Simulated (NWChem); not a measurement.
# C2H2BrF; SMILES F/C=C\Br

All runs: NWChem. Medium grid unless said otherwise, to which SCAN and Minnesota functionals are sensitive. Geometry: optimised at PBE0/def2-SVP. Hybrids' shares of exact exchange are those that their runs print; pure functionals count as 0. The functionals differ in more than this share.

```
row                    share of exact exchange  highest occupied level (eV)
---------------------  -----------------------  ---------------------------
PBE/def2-SVP                              0.00                        -5.91
MN15-L/def2-SVP                           0.00                        -6.36
B3LYP/def2-SVP                            0.20                        -6.89
B97-2/def2-SVP                            0.21                        -6.96
r2SCAN0/def2-SVP                          0.25                        -7.40
Hartree-Fock/def2-SVP                     1.00                     withheld
```

### Question
Fit a straight line of the last column on the one before it, predict the withheld value, and compare with the run.

### Answer

1. Means of the 5 shown rows: x = 0.132, y = -6.704. Slope Σ(x − x̄)(y − ȳ)/Σ(x − x̄)² = -0.2650/0.05948 = -4.455; intercept -6.116.
2. The shown rows scatter about the line by 0.175 (root mean square); the largest residual is -0.24, at MN15-L/def2-SVP.
3. At x = 1.00 (Hartree-Fock/def2-SVP; beyond the shown range) the line gives -10.57.
4. The run gives -9.91, +0.66 from the line, 3.8 times the scatter.
